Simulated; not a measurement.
# MP2/def2-SVP run of C2H7NOSi (SMILES N[Si]1(O)CC1)

Aim: the energy change on altering one bond length of C2H7NOSi at MP2/def2-SVP, from 2 runs. 

The results are computed with an electronic-structure code.

72 further runs of the same task are left out: 72 set aside as unsound or not needed. Runs told in other sessions of the task aren't counted.

## Step 1: The system as given

C2H7NOSi has 12 atoms, charge 0, and is taken as a singlet. As SMILES, `N[Si]1(O)CC1`. The shape is that of a PBE0-D4/def2-TZVP optimisation. This is one conformer, not always the lowest.

Bond lengths: N1–Si2 1.705 Å, Si2–O3 1.639 Å, Si2–C4 1.816 Å, Si2–C5 1.818 Å, C4–C5 1.595 Å, N1–H6 1.007 Å, N1–H7 1.006 Å, O3–H8 0.959 Å, C4–H9 1.086 Å, C4–H10 1.086 Å, C5–H11 1.087 Å, C5–H12 1.086 Å. Some angles: N1–Si2–O3 110.6°, N1–Si2–C4 126.8°, N1–Si2–C5 119.0°, O3–Si2–C4 115.3°, O3–Si2–C5 122.1°, C4–Si2–C5 52.1°, Si2–C4–C5 64.0°, Si2–C5–C4 63.9°, Si2–N1–H6 121.3°, Si2–N1–H7 119.6°.

## Step 2: The energy at MP2/def2-SVP

The input, molecule.yaml:

```yaml
crystal:
  periodic: [false, false, false]
  atoms:
    - {symbol: N, position_ang: [-1.526600, -0.226600, 1.088800]}
    - {symbol: Si, position_ang: [0.054700, -0.215700, 0.451700]}
    - {symbol: O, position_ang: [1.088500, -0.992400, 1.459500]}
    - {symbol: C, position_ang: [0.802600, 1.075400, -0.583000]}
    - {symbol: C, position_ang: [0.278500, -0.220100, -1.352700]}
    - {symbol: H, position_ang: [-1.738500, 0.210300, 1.971300]}
    - {symbol: H, position_ang: [-2.314600, -0.202800, 0.463100]}
    - {symbol: H, position_ang: [0.770000, -1.825800, 1.812300]}
    - {symbol: H, position_ang: [0.262900, 1.988900, -0.815300]}
    - {symbol: H, position_ang: [1.878900, 1.218600, -0.612900]}
    - {symbol: H, position_ang: [-0.543500, -0.047500, -2.042300]}
    - {symbol: H, position_ang: [1.064100, -0.817500, -1.806500]}
basis:
  gaussian:
    orbitals: def2-SVP
correlation:
  method: mp2
  frozen_orbitals: {C: 1, H: 0, "N": 1, O: 1, Si: 5}
accuracy: high
```

Run with:

```bash
$ dft run molecule.yaml --threads 1 --pin off --max-ram 2610MiB --events-out events.jsonl --progress --plain --runs-dir runs
```

Standard output:

```text
Warning: RAYON_NUM_THREADS=1 ignored (pool sized by the plan → 1); use --threads N
Functional definition: HF
  name "HF"
  exchange = exact_x
  correlation = 0
2571 factors; integrals over basis functions are off by at most 5.9e-9 eV
mean field evaluation 1: about -13542.4800 eV, gradient 4.4e1 eV
mean field evaluation 2: about -13542.4900 eV, gradient 4.4e1 eV
mean field evaluation 4: about -13546.7502 eV, gradient 3.5e0 eV
mean field evaluation 8: about -13546.7885 eV, gradient 1.5e-4 eV
mean field -13546.78853616 eV, -497.8352963608 hartree, gradient 1.3e-8 eV, S^2 0.000000; 0 other end points of the search recorded, 0 dependent functions left out
9 core orbitals not correlated: weight in the atoms' cores, before any rotation towards them, 1.000 or more for the frozen orbitals, at most 0.000 for the correlated occupied ones
reference -13546.78853616 eV, -497.8352963608 hartree; 15, 15 occupied and 85, 85 virtual orbitals, 2571 factors
second order -19.81295114 eV of doubles, -0.00000000 eV of singles
Total energy: -13566.60148730 eV, -498.5634088856 hartree
```

Run time: 7.8 s. Hardware: 1 thread of Arm Neoverse V1, shared host; peak memory 0.36 GiB.

## Step 3: The distorted shape at the same level

The input, molecule.yaml:

```yaml
crystal:
  periodic: [false, false, false]
  atoms:
    - symbol: N
      position_ang: [-1.463040, -0.357649, 0.824093]
    - symbol: Si
      position_ang: [0.118260, -0.346749, 0.186993]
    - symbol: O
      position_ang: [1.152060, -1.123449, 1.194793]
    - symbol: C
      position_ang: [0.866160, 0.944351, -0.847707]
    - symbol: C
      position_ang: [0.342060, -0.351149, -1.617407]
    - symbol: H
      position_ang: [-1.738500, 0.210300, 1.971300]
    - symbol: H
      position_ang: [-2.251040, -0.333849, 0.198393]
    - symbol: H
      position_ang: [0.833560, -1.956849, 1.547593]
    - symbol: H
      position_ang: [0.326460, 1.857851, -1.080007]
    - symbol: H
      position_ang: [1.942460, 1.087551, -0.877607]
    - symbol: H
      position_ang: [-0.479940, -0.178549, -2.307007]
    - symbol: H
      position_ang: [1.127660, -0.948549, -2.071207]
basis:
  gaussian:
    orbitals: def2-SVP
total_charge: 0
correlation:
  method: mp2
  frozen_orbitals: {C: 1, H: 0, "N": 1, O: 1, Si: 5}
accuracy: high
```

Run with:

```bash
$ dft run molecule.yaml --threads 1 --pin off --max-ram 2610MiB --events-out events.jsonl --progress --plain --runs-dir runs
```

Standard output:

```text
Warning: RAYON_NUM_THREADS=1 ignored (pool sized by the plan → 1); use --threads N
[... 4 set-up lines as earlier in the session ...]
2571 factors; integrals over basis functions are off by at most 7.9e-9 eV
mean field evaluation 1: about -13540.9795 eV, gradient 4.4e1 eV
mean field evaluation 2: about -13540.9901 eV, gradient 4.4e1 eV
mean field evaluation 4: about -13545.3848 eV, gradient 3.5e0 eV
mean field evaluation 8: about -13545.4296 eV, gradient 2.7e-4 eV
mean field -13545.42963789 eV, -497.7853577705 hartree, gradient 1.2e-8 eV, S^2 0.000000; 0 other end points of the search recorded, 0 dependent functions left out
9 core orbitals not correlated: weight in the atoms' cores, before any rotation towards them, 1.000 or more for the frozen orbitals, at most 0.000 for the correlated occupied ones
reference -13545.42963789 eV, -497.7853577705 hartree; 15, 15 occupied and 85, 85 virtual orbitals, 2571 factors
second order -19.99851255 eV of doubles, -0.00000000 eV of singles
Total energy: -13565.42815044 eV, -498.5202895511 hartree
```

It took 7.8 s on 1 thread of Arm Neoverse V1, shared host; peak memory 0.36 GiB.

## Step 4: Summary of results

At MP2/def2-SVP, 9 core orbitals frozen:

```
                                                         quantity          value
                                        first shape: total energy  -498.56341 Eh
         first shape: correlation energy (9 core orbitals frozen)     -728.1 mEh
                                    distorted shape: total energy  -498.52029 Eh
     distorted shape: correlation energy (9 core orbitals frozen)     -734.9 mEh
energy change with the N1–H6 bond stretched from 1.007 to 1.309 Å       1.173 eV
```

**Reading.** With the N1–H6 bond stretched from 1.007 to 1.309 Å the energy rises by 1.17 eV (113 kJ/mol). The first shape isn't relaxed at this level, so the change isn't measured from a minimum.
